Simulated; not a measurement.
AlH₄NOTe, SMILES [NH2][Al]([OH])[TeH]: vertical spin-state energies, run with the DFT code, driven from Python.

Script `spin.py`:
```python
"""Vertical spin-state energies of AlH4NOTe."""

from dataclasses import dataclass

import dft as az
from ase import Atoms


@dataclass(frozen=True)
class Options:
    basis_set: str = "def2-SVPD"
    functional: str = "r2scan0"


cfg = Options()


def main() -> None:
    atoms = Atoms(["N", "Al", "O", "Te", "H", "H", "H", "H"], positions=[
        [-0.3034, 1.6138, -0.2096],
        [0.3395, -0.1009, 0.0603],
        [2.1038, -0.4189, -0.164],
        [-1.1851, -2.0255, 0.7475],
        [-1.0876, 1.5688, -0.9737],
        [-0.8322, 1.9542, 0.6616],
        [2.5506, -0.2555, 0.7505],
        [-1.4936, -2.3931, -0.9285],
    ])
    geometry = az.Crystal.molecule_from_ase(atoms)

    calculation = (
        geometry.calculation()
        .basis(gaussian=cfg.basis_set)
        .functional(cfg.functional)
    )
    found = {}
    for unpaired in [0, 2, 4]:
        data = calculation.spin("collinear", total=unpaired).run(threads=1).report
        s = unpaired / 2
        found[unpaired] = data["free_energy_ev"]
        print(f"2S+1 = {unpaired + 1}: E = {found[unpaired]:.5f} eV, <S^2> = {abs(data['mean_field']['state']['spin_squared']):.3f} (pure state {s * (s + 1):.2f})")
    lowest = min(found, key=found.get)
    for unpaired, e in found.items():
        print(f"multiplicity {unpaired + 1}: {23.060548 * (e - found[lowest]):.1f} kcal/mol above the lowest")


if __name__ == "__main__":
    main()
```

Which spin state is lowest at this geometry, and how far above lie the others?

In order: multiplicity 1 (+0.00 eV), multiplicity 3 (+3.13 eV) and multiplicity 5 (+7.61 eV), all at the one geometry.

The run itself:

Running `python spin.py` prints:
```text
2S+1 = 1: E = -17489.00555 eV, <S^2> = 0.000 (pure state 0.00)
2S+1 = 3: E = -17485.87471 eV, <S^2> = 2.012 (pure state 2.00)
2S+1 = 5: E = -17481.39827 eV, <S^2> = 6.021 (pure state 6.00)
multiplicity 1: 0.0 kcal/mol above the lowest
multiplicity 3: 72.2 kcal/mol above the lowest
multiplicity 5: 175.4 kcal/mol above the lowest
```

Caveats:
- These settings explore the input space; basis and method may be short of convergence.
- The geometry is a force-field or estimated start, not a minimum of this method, and the basis set is short of its limit. All parts are taken at fixed geometry, without zero-point energy.
- def2 sets replace the cores of elements past krypton by effective core potentials.
- Spin-orbit coupling, which mixes and shifts the spin states of heavy atoms, is left out.
- Finished in 44 s on 1 thread of Intel(R) Xeon(R) 6975P-C (Granite Rapids) (shared host), peak memory 0.55 GiB.
